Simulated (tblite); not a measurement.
# C2H4BrF (SMILES CC(F)Br): GFN2-xTB

What is the energy difference between two shapes of C2H4BrF at GFN2-xTB? The job is set up through a Python script.

Program for the calculation: tblite 0.8.0.

23 further runs of the same task are left out: 23 set aside as unsound or not needed.

### 1 Starting point

C2H4BrF has 8 atoms, charge 0, and is taken as a singlet. As SMILES, `CC(F)Br`. The shape was relaxed beforehand at GFN2-xTB.

Bond lengths: C1–C2 1.509 Å, C2–F3 1.354 Å, C2–Br4 1.972 Å, C1–H5 1.087 Å, C1–H6 1.089 Å, C1–H7 1.088 Å, C2–H8 1.095 Å. Some angles: C1–C2–F3 111.0°, C1–C2–Br4 110.8°, F3–C2–Br4 107.4°, C1–C2–H8 113.5°, F3–C2–H8 107.6°, Br4–C2–H8 106.2°, C2–C1–H5 110.0°, C2–C1–H6 109.3°, C2–C1–H7 110.1°, H5–C1–H6 109.4°.

### 2 Vibrational wavenumbers at GFN2-xTB

Contents of molecule.xyz:

```xyz
8

C      0.097598     0.810858     0.054675
C     -0.108415    -0.683420     0.108121
F      0.937914    -1.296553     0.710837
Br    -0.266502    -1.433868    -1.708541
H     -0.743236     1.284040    -0.445175
H      0.179728     1.198817     1.068829
H      1.012935     1.043866    -0.486039
H     -1.017922    -0.980840     0.641293
```

Contents of calc.py:

```python
import json
import numpy as np
from tblite.interface import Calculator
from tblite.interface import symbols_to_numbers
from ase.data import atomic_masses

symbols = list(map(str, np.loadtxt("molecule.xyz", skiprows=2, usecols=0, dtype=str, ndmin=1)))
numbers = np.array(symbols_to_numbers(symbols))
positions = np.loadtxt("molecule.xyz", skiprows=2, usecols=(1, 2, 3), ndmin=2) / 0.529177210903

xtb = Calculator("GFN2-xTB", numbers, positions, charge=0, uhf=0)
xtb.set("verbosity", 0)
xtb.set("accuracy", 0.01)
res = xtb.singlepoint()
h = 0.005  # bohr
n = positions.size
H, D = np.zeros((n, n)), np.zeros((n, 3))
for a in range(n):
    g, d = [], []
    for sign in (1, -1):
        x = positions.ravel().copy()
        x[a] += sign * h
        xtb.update(x.reshape(-1, 3))
        y = xtb.singlepoint()
        g.append(y.get('gradient').ravel())
        d.append(y.get('dipole'))
    H[a], D[a] = (g[0] - g[1]) / (2 * h), (d[0] - d[1]) / (2 * h)
mass = np.repeat(atomic_masses[numbers], 3)
H = (H + H.T) / 2 / np.sqrt(np.outer(mass, mass))
# project out translations and rotations
com = positions - atomic_masses[numbers] @ positions / atomic_masses[numbers].sum()
T = [np.tile(v, len(numbers)) for v in np.eye(3)] + [np.cross(com, v).ravel() for v in np.eye(3)]
U, sv, _ = np.linalg.svd((np.array(T) * np.sqrt(mass)).T)
Q = U[:, (sv > 1e-3 * sv.max()).sum():]
w, V = np.linalg.eigh(Q.T @ H @ Q)
freq = np.sign(w) * np.sqrt(np.abs(w)) * 5140.487
inten = (((Q @ V).T / np.sqrt(mass)) @ D) ** 2
inten = inten.sum(axis=1) * 974.88
print(f"E = {res.get('energy'):.8f} Eh, max gradient {np.abs(res.get('gradient')).max():.2e} Eh/bohr")
print("mode   frequency/cm^-1   IR/(km/mol)")
for i, (v, s) in enumerate(zip(freq, inten), 1):
    print(f"{i:4d} {v:14.2f} {s:14.3f}")
zpe = freq[freq > 0].sum() / 2 / 219474.63
print(f"imaginary modes: {(freq < -10).sum()}, zero-point energy {zpe:.6f} Eh = {zpe * 27.211386:.4f} eV")
out = {k: np.asarray(res.get(k)).tolist() for k in ("energy", "gradient", "charges", "dipole", "orbital-energies", "orbital-occupations")}
out.update(symbols=symbols, positions=(positions * 0.529177210903).tolist(), frequencies=freq.tolist(), intensities=inten.tolist(), zpe=zpe)
json.dump(out, open("results.json", "w"))
```

On the command line:

```bash
python calc.py
```

What it wrote:

```text
E = -15.13304310 Eh, max gradient 2.80e-05 Eh/bohr
mode   frequency/cm^-1   IR/(km/mol)
   1         211.32          0.060
   2         264.82          0.936
   3         281.61         15.738
   4         436.30         10.381
   5         556.03          0.483
   6         914.12         45.536
   7        1022.61         12.474
   8        1092.51         41.233
   9        1112.99        118.311
  10        1211.77         71.913
  11        1280.58         20.310
  12        1398.17         31.421
  13        1459.23          6.551
  14        1468.42         10.251
  15        2929.23         12.009
  16        3029.58          5.704
  17        3042.93          7.248
  18        3056.26         10.265
imaginary modes: 0, zero-point energy 0.056427 Eh = 1.5355 eV
```

Wall time 1.3 s (1 thread of Intel Xeon at 2.50GHz (Skylake/Cascade Lake), shared host).

### 3 The distorted shape: energy and forces at GFN2-xTB

Contents of calc.py:

```python
# GFN2-xTB energy and gradient
import json
import numpy as np
from tblite.interface import Calculator

symbols = ["C", "C", "F", "Br", "H", "H", "H", "H"]
numbers = np.array([6, 6, 9, 35, 1, 1, 1, 1])
positions = np.array([
    [0.129642, 1.025539, 0.044338],
    [-0.106000, -0.679500, 0.104600],
    [0.941100, -1.282000, 0.728500],
    [-0.268000, -1.430300, -1.693200],
    [-0.718858, 1.508039, -0.440162],
    [0.221442, 1.406039, 1.064938],
    [1.038642, 1.263439, -0.508462],
    [-1.022900, -0.978600, 0.612000],
]) / 0.5291772

tb = Calculator("GFN2-xTB", numbers, positions, charge=0, uhf=0)
tb.set("accuracy", 0.1)
tb.add("spin-polarization", 1.0)
res = tb.singlepoint()

print(f"Energy: {res.get('energy'):.8f} Eh")
eps = np.atleast_2d(res.get("orbital-energies")) * 27.211386
occ = np.atleast_2d(res.get("orbital-occupations"))
filled = occ.sum(axis=0) if eps.shape[0] == 1 else occ[0]
homo = np.nonzero(filled > 0.5)[0].max()
print(f"HOMO {eps[0, homo]:.4f} eV")
if homo + 1 < eps.shape[1]:
    print(f"LUMO {eps[0, homo + 1]:.4f} eV, gap {eps[0, homo + 1] - eps[0, homo]:.4f} eV")
mu = res.get("dipole") * 2.541746
print(f"Dipole moment: {np.linalg.norm(mu):.4f} D, components " + " ".join(f"{c:.4f}" for c in mu))
q = res.get("charges")
g = res.get("gradient")
print("atom     charge      dE/dx        dE/dy        dE/dz   (Eh/bohr)")
for i, s in enumerate(symbols):
    print(f"{s:<2}{i + 1:<3} {q[i]:9.4f} {g[i, 0]:12.7f} {g[i, 1]:12.7f} {g[i, 2]:12.7f}")
print(f"gradient norm {np.linalg.norm(g):.6f} Eh/bohr")
out = {k: np.asarray(res.get(k)).tolist() for k in ("energy", "gradient", "charges", "dipole", "orbital-energies", "orbital-occupations")}
out.update(symbols=symbols, positions=(positions * 0.529177210903).tolist())
json.dump(out, open("results.json", "w"))
```

On the command line:

```bash
python calc.py
```

What it wrote:

```text
------------------------------------------------------------
  cycle        total energy    energy error   density error
------------------------------------------------------------
      1     -15.02741003422  -1.5111597E+01   1.3449447E-01
      2     -15.09186902618  -6.4458992E-02   1.1522612E-01
      3     -15.11314776413  -2.1278738E-02   5.1262114E-02
      4     -15.11440262058  -1.2548565E-03   1.2383855E-02
      5     -15.11459670454  -1.9408396E-04   7.8125658E-03
      6     -15.11473571962  -1.3901508E-04   4.5128096E-03
      7     -15.11479631168  -6.0592060E-05   1.9476651E-03
      8     -15.11480410262  -7.7909450E-06   5.0344736E-04
      9     -15.11480458327  -4.8064736E-07   3.0181949E-04
     10     -15.11480480695  -2.2368186E-07   1.3337090E-04
     11     -15.11480483322  -2.6265083E-08   6.0409986E-05
     12     -15.11480485422  -2.1006983E-08   2.8754789E-05
     13     -15.11480485504  -8.1592155E-10   2.6204703E-06
     14     -15.11480485504  -2.9238834E-12   9.4109313E-07
------------------------------------------------------------

 total:                                   0.014 sec
Energy: -15.11480486 Eh
HOMO -11.4921 eV
LUMO -6.5095 eV, gap 4.9826 eV
Dipole moment: 3.5608 D, components -0.9946 2.6177 2.1995
atom     charge      dE/dx        dE/dy        dE/dz   (Eh/bohr)
C 1     -0.1124    0.0073949    0.0527833   -0.0048487
C 2      0.1970   -0.0145419   -0.0555405    0.0028513
F 3     -0.2118    0.0068744   -0.0091198    0.0046983
Br4     -0.1508   -0.0023030   -0.0038838    0.0000592
H 5      0.0660   -0.0011366    0.0081073   -0.0009391
H 6      0.0643    0.0006721    0.0070295    0.0037930
H 7      0.0753    0.0029567    0.0070590   -0.0015787
H 8      0.0723    0.0000833   -0.0064350   -0.0040352
gradient norm 0.081194 Eh/bohr
```

Run time: 0.52 s. Hardware: 1 thread of Intel Xeon at 2.50GHz (Skylake/Cascade Lake), shared host.

### 4 Outcome

Level: GFN2-xTB.

| quantity | value |
| --- | --- |
| first shape: total energy | -15.13304 Eh |
| first shape: dipole moment | 3.67 D |
| first shape: HOMO energy | -11.49 eV |
| first shape: LUMO energy | -6.53 eV |
| first shape: HOMO–LUMO gap | 4.97 eV |
| first shape: largest force on an atom | 0.002 eV/Å |
| first shape: lowest harmonic wavenumber | 211 cm⁻¹ |
| first shape: highest harmonic wavenumber | 3056 cm⁻¹ |
| first shape: zero-point energy | 148.1 kJ/mol |
| distorted shape: total energy | -15.11480 Eh |
| distorted shape: dipole moment | 3.56 D |
| distorted shape: HOMO energy | -11.49 eV |
| distorted shape: LUMO energy | -6.51 eV |
| distorted shape: HOMO–LUMO gap | 4.98 eV |
| distorted shape: largest force on an atom | 2.956 eV/Å |
| energy change with the atoms displaced | 0.496 eV |

What this shows: With the atoms displaced the energy rises by 0.50 eV (47.9 kJ/mol). All 18 modes (first shape) are real, so the shape is a minimum at this level. Mulliken charges (first shape) run from -0.22 on F3 to +0.22 on C2.
